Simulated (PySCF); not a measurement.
# C₃H₁₀BPSi: a tour of settings

Which settings matter for C₃H₁₀BPSi (`BP[SiH2]C(=C)C`)?

Computed with PySCF 2.14.0, with density-fitted response routines of our own, on a single molecule, in the gas phase or a continuum. Atoms count from 0, in the outputs and in this text.

## 1. The molecule as given

16 atoms, charge 0, multiplicity 1; geometry from: GFN2-xTB.

Bonds of the start (Å): B0–P1 1.83, P1–Si2 2.24, Si2–C3 1.89, C3–C4 1.33, C3–C5 1.50, B0–H6 1.17, B0–H7 1.17, P1–H8 1.38, Si2–H9 1.47, Si2–H10 1.47, C4–H11 1.08, C4–H12 1.08, C5–H13 1.09, C5–H14 1.09, C5–H15 1.09.

## 2. NMR shieldings: OLYP/pcSseg-1

Job settings and geometry (Å):

```
{"job": {"kind": "nmr", "xc": "OLYP", "basis": "pcSseg-1", "pop": false, "grid": 0, "scf": {"max_cycle": 74}}, "charge": 0, "multiplicity": 1}
B      2.391197     0.357372     1.337981
P      1.712029     1.325390    -0.055414
Si     0.315105    -0.015308    -1.173642
C     -1.084188    -0.443561     0.023894
C     -1.491319    -1.689199     0.227561
C     -1.695407     0.712456     0.754088
H      1.636739    -0.132674     2.087675
H      3.539529     0.337281     1.554277
H      2.761878     1.405682    -0.944380
H     -0.165686     0.800945    -2.297046
H      0.938408    -1.243616    -1.689053
H     -1.056852    -2.524688    -0.294899
H     -2.280487    -1.928103     0.925316
H     -2.441498     0.381443     1.474179
H     -0.919599     1.271934     1.278864
H     -2.167449     1.393590     0.046672
```

Level: GIAO OLYP/pcSseg-1 NMR shielding, non-relativistic, gas phase.

Run with:

```console
> OMP_NUM_THREADS=1 python probes_run.py task.json out
```

This one command runs all jobs of the session in turn.

The log of the run:

```text
final grid: 13792 points
cycle   1  E = -775.7655591620  dE =  2.400e-01  |g| = 5.163e-01  |ddm| = 3.598e+00
cycle   2  E = -775.6443032471  dE =  1.213e-01  |g| = 8.086e-01  |ddm| = 1.571e+00
cycle   3  E = -775.8475003441  dE = -2.032e-01  |g| = 8.958e-02  |ddm| = 1.114e+00
cycle   4  E = -775.8499680517  dE = -2.468e-03  |g| = 4.120e-02  |ddm| = 1.865e-01
cycle   5  E = -775.8504281360  dE = -4.601e-04  |g| = 1.494e-02  |ddm| = 5.778e-02
cycle   6  E = -775.8504844193  dE = -5.628e-05  |g| = 7.492e-03  |ddm| = 2.106e-02
cycle   7  E = -775.8504989532  dE = -1.453e-05  |g| = 2.217e-03  |ddm| = 9.074e-03
cycle   8  E = -775.8505004954  dE = -1.542e-06  |g| = 5.414e-04  |ddm| = 3.111e-03
cycle   9  E = -775.8505005822  dE = -8.685e-08  |g| = 1.392e-04  |ddm| = 8.045e-04
cycle  10  E = -775.8505005880  dE = -5.764e-09  |g| = 3.304e-05  |ddm| = 2.309e-04
cycle  11  E = -775.8505005883  dE = -3.290e-10  |g| = 8.781e-06  |ddm| = 5.899e-05
converged SCF energy = -775.8505005883

GIAO shielding tensors (ppm)
atom      isotropic    diamagn.    paramagn.     s11        s22        s33       span
  0 B       18.092     198.268    -180.176    -86.879     -4.274    145.428    232.307
  1 P      475.437     971.650    -496.214    343.286    506.454    576.571    233.285
  2 Si     394.409     883.089    -488.680    344.490    391.195    447.541    103.051
  3 C       41.694     262.368    -220.674    -61.437     19.384    167.135    228.571
  4 C       54.803     251.356    -196.553    -50.777     73.153    142.033    192.811
  5 C      155.490     247.682     -92.193    142.332    144.008    180.129     37.798
  6 H       23.535      31.534      -7.999     13.846     27.182     29.577     15.731
  7 H       23.025      29.581      -6.556     14.177     27.077     27.821     13.644
  8 H       28.745      31.169      -2.424     23.983     26.420     35.832     11.849
  9 H       26.832      30.176      -3.344     23.918     25.022     31.555      7.637
 10 H       26.915      31.101      -4.187     23.432     25.474     31.840      8.408
 11 H       25.910      31.929      -6.018     22.662     24.773     30.296      7.634
 12 H       25.557      30.813      -5.257     22.072     25.384     29.214      7.141
 13 H       29.681      30.235      -0.554     26.557     28.024     34.462      7.904
 14 H       29.112      31.474      -2.362     24.309     30.394     32.633      8.324
 15 H       29.540      29.389       0.151     25.921     28.129     34.570      8.650
```

It took 11 s on 1 thread of Intel Xeon 6975P-C, shared host; peak memory 0.65 GiB.

A normal end doesn't make this result sound: grid level 0 is too coarse.

## 3. Ultraviolet spectrum: PBE0/6-311+G(2d,p) in acetonitrile

Settings changed since step 2:

```diff
@@ -1,2 +1,2 @@
-{"job": {"kind": "nmr", "xc": "OLYP", "basis": "pcSseg-1", "pop": false, "grid": 0, "scf": {"max_cycle": 74}}, "charge": 0, "multiplicity": 1}
+{"job": {"kind": "uv", "xc": "PBE0", "basis": "6-311+G(2d,p)", "solvent": "acetonitrile", "nstates": 3, "ntriplets": 0, "tda": false, "scf": {"guess": "huckel"}}, "charge": 0, "multiplicity": 1}
 B      2.391197     0.357372     1.337981
```

Method: TDDFT PBE0/6-311+G(2d,p), vertical, IEF-PCM acetonitrile (non-equilibrium linear response), core orbitals frozen in the response.

The log of the run:

```text
final grid: 122408 points
cycle   1  E = -774.2528990580  dE = -9.099e-01  |g| = 2.232e+00  |ddm| = 3.863e+00
cycle   2  E = -771.9685211072  dE =  2.284e+00  |g| = 3.150e+00  |ddm| = 1.889e+01
cycle   3  E = -775.4855582677  dE = -3.517e+00  |g| = 6.934e-01  |ddm| = 1.845e+01
cycle   4  E = -775.5751824720  dE = -8.962e-02  |g| = 3.948e-01  |ddm| = 9.899e-01
cycle   5  E = -775.6146849844  dE = -3.950e-02  |g| = 1.091e-01  |ddm| = 3.847e-01
cycle   6  E = -775.6176655972  dE = -2.981e-03  |g| = 2.636e-02  |ddm| = 1.240e-01
cycle   7  E = -775.6178552687  dE = -1.897e-04  |g| = 5.297e-03  |ddm| = 3.560e-02
cycle   8  E = -775.6178626157  dE = -7.347e-06  |g| = 1.440e-03  |ddm| = 1.090e-02
cycle   9  E = -775.6178631855  dE = -5.697e-07  |g| = 3.702e-04  |ddm| = 3.642e-03
cycle  10  E = -775.6178632384  dE = -5.290e-08  |g| = 8.253e-05  |ddm| = 1.746e-03
cycle  11  E = -775.6178632409  dE = -2.569e-09  |g| = 2.560e-05  |ddm| = 3.914e-04
cycle  12  E = -775.6178632411  dE = -2.142e-10  |g| = 9.444e-06  |ddm| = 1.410e-04
converged SCF energy = -775.6178632411

Static polarisability (au): isotropic 149.615, principal 130.481 149.245 169.119

Singlet excitations
state   eV       nm        f      main configurations
  1   4.5785    270.8   0.08536   H->L 0.89
  2   4.8875    253.7   0.00813   H-1->L 0.90
  3   5.6541    219.3   0.03533   H-2->L 0.74, H-3->L 0.12, H-4->L 0.10
```

It took 26 s on 1 thread of Intel Xeon 6975P-C, shared host; peak memory 1.1 GiB.

The orbitals next to the gap, with their largest atomic shares:

```
orbital     eV                       atoms
 HOMO−3  -8.94  Si2 24 %, P1 22 %, B0 17 %
 HOMO−2  -8.54  C3 27 %, Si2 22 %, P1 11 %
 HOMO−1  -7.61   C4 35 %, C3 27 %, P1 12 %
   HOMO  -7.29    P1 56 %, B0 16 %, C4 8 %
   LUMO  -1.73  B0 66 %, P1 18 %, Si2 10 %
 LUMO+1  -0.38  C4 36 %, C3 26 %, Si2 16 %
 LUMO+2   0.30  Si2 29 %, B0 17 %, P1 17 %
```

With each of the 3 states as a Gaussian band of 0.4 eV half-width at 1/e, the curve within the window shown has maxima at 270 nm (ε 3,600), 219 nm (ε 1,400) L/(mol cm). Beyond the last state computed it falls off for lack of states. The curve at chosen wavelengths:

(nm, ε (L/mol/cm)): (208, 815), (212, 1149), (216, 1379), (220, 1439), (224, 1335), (229, 1089), (233, 920), (237, 867), (241, 978), (245, 1261), (249, 1690), (253, 2209), (257, 2740), (262, 3293), (266, 3565), (270, 3643), (274, 3529), (278, 3250), (282, 2859), (286, 2409), (290, 1951), (295, 1426), (299, 1069), (303, 778), (307, 551), (311, 381)

Ground-state properties from the same run:

```
           property  computed
  dipole moment (D)      1.19
polarisability (Å³)     22.17
 HOMO–LUMO gap (eV)      5.56
      −ε(HOMO) (eV)      7.29
```

## 4. Shielding tensors: PBE0/pcSseg-1 in cyclohexane

Settings changed since step 3:

```diff
@@ -1,2 +1,2 @@
-{"job": {"kind": "uv", "xc": "PBE0", "basis": "6-311+G(2d,p)", "solvent": "acetonitrile", "nstates": 3, "ntriplets": 0, "tda": false, "scf": {"guess": "huckel"}}, "charge": 0, "multiplicity": 1}
+{"job": {"kind": "nmr", "xc": "PBE0", "basis": "pcSseg-1", "solvent": "cyclohexane", "pop": false}, "charge": 0, "multiplicity": 1}
 B      2.391197     0.357372     1.337981
```

With the program's defaults for keys left out, this is: GIAO PBE0/pcSseg-1 NMR shielding, non-relativistic, IEF-PCM cyclohexane.

The log of the run:

```text
coarse grid: 13792 points
cycle   1  E = -775.4405808178  dE =  3.514e-01  |g| = 3.608e-01  |ddm| = 3.501e+00
cycle   2  E = -775.4354407773  dE =  5.140e-03  |g| = 3.883e-01  |ddm| = 7.494e-01
cycle   3  E = -775.4787998029  dE = -4.336e-02  |g| = 3.199e-02  |ddm| = 4.270e-01
cycle   4  E = -775.4790146249  dE = -2.148e-04  |g| = 1.987e-02  |ddm| = 5.515e-02
cycle   5  E = -775.4791070518  dE = -9.243e-05  |g| = 5.827e-03  |ddm| = 2.106e-02
cycle   6  E = -775.4791148859  dE = -7.834e-06  |g| = 2.238e-03  |ddm| = 7.183e-03
final grid: 122408 points
cycle   7  E = -775.5136900605  dE = -2.899e-05  |g| = 7.644e-03  |ddm| = 2.674e-02
cycle   8  E = -775.5136812682  dE =  8.792e-06  |g| = 9.374e-03  |ddm| = 1.636e-02
cycle   9  E = -775.5137062369  dE = -2.497e-05  |g| = 1.104e-03  |ddm| = 9.891e-03
cycle  10  E = -775.5137065466  dE = -3.097e-07  |g| = 2.893e-04  |ddm| = 1.188e-03
cycle  11  E = -775.5137065680  dE = -2.139e-08  |g| = 6.541e-05  |ddm| = 3.267e-04
cycle  12  E = -775.5137065691  dE = -1.154e-09  |g| = 1.860e-05  |ddm| = 9.006e-05
cycle  13  E = -775.5137065692  dE = -9.686e-11  |g| = 3.257e-06  |ddm| = 1.971e-05
converged SCF energy = -775.5137065692

GIAO shielding tensors (ppm)
atom      isotropic    diamagn.    paramagn.     s11        s22        s33       span
  0 B       13.846     197.712    -183.867    -97.074     -9.513    148.124    245.197
  1 P      485.513     971.247    -485.734    332.057    523.453    601.028    268.971
  2 Si     397.533     882.048    -484.515    347.647    394.145    450.805    103.158
  3 C       38.427     263.901    -225.474    -74.467     16.854    172.894    247.361
  4 C       49.551     252.607    -203.057    -66.131     69.202    145.580    211.711
  5 C      158.950     247.807     -88.856    146.392    147.526    182.933     36.541
  6 H       23.375      31.150      -7.775     13.368     27.023     29.735     16.368
  7 H       22.826      29.641      -6.815     13.725     26.910     27.843     14.118
  8 H       28.606      31.044      -2.438     23.719     26.035     36.064     12.345
  9 H       26.824      29.893      -3.070     23.780     24.917     31.773      7.993
 10 H       26.885      30.751      -3.866     23.220     25.451     31.985      8.766
 11 H       25.809      31.688      -5.879     22.407     24.547     30.473      8.066
 12 H       25.415      30.671      -5.255     21.810     25.006     29.429      7.618
 13 H       29.568      30.176      -0.607     26.041     27.833     34.832      8.791
 14 H       29.178      31.153      -1.975     24.175     30.325     33.033      8.858
 15 H       29.517      29.254       0.262     25.705     27.938     34.906      9.201
```

It took 14 s on 1 thread of Intel Xeon 6975P-C, shared host; peak memory 0.91 GiB.

Shifts follow as δ = σ(reference) − σ, with reference shieldings (ppm) from runs at the same level and on the same kind of geometry: 1H TMS 31.71, 13C TMS 187.3, 29Si TMS 349.1, 31P PH3 612.3, 11B BF3·OEt2 100.4. The references are single molecules in the same continuum, so shifts against H2O, NH3, PH3, H3PO4 or CFCl3 are not on the usual liquid scales and can be off by tens of ppm. Atoms listed in one row are averaged.

```
        atoms                               environment  σ (ppm)  δ (ppm)
           C3           fully substituted alkene carbon     38.4    148.9
           C4                      terminal =CH2 carbon     49.6    137.7
           C5                     allylic methyl carbon    159.0     28.3
       H6, H7           hydrogen on a boron bonded to P    23.10     8.61
          H12        hydrogen on a terminal =CH2 carbon    25.42     6.29
          H11        hydrogen on a terminal =CH2 carbon    25.81     5.90
      H9, H10      hydrogen on a silicon bonded to C, P    26.85     4.85
           H8  hydrogen on a phosphorus bonded to B, Si    28.61     3.10
H13, H14, H15      hydrogen on an allylic methyl carbon    29.42     2.29
           B0                    boron bonded to P, 2 H     13.8     86.5
           P1             phosphorus bonded to B, Si, H    485.5    126.8
          Si2               silicon bonded to C, P, 2 H    397.5    -48.5
```

[end of part 1 of 3]
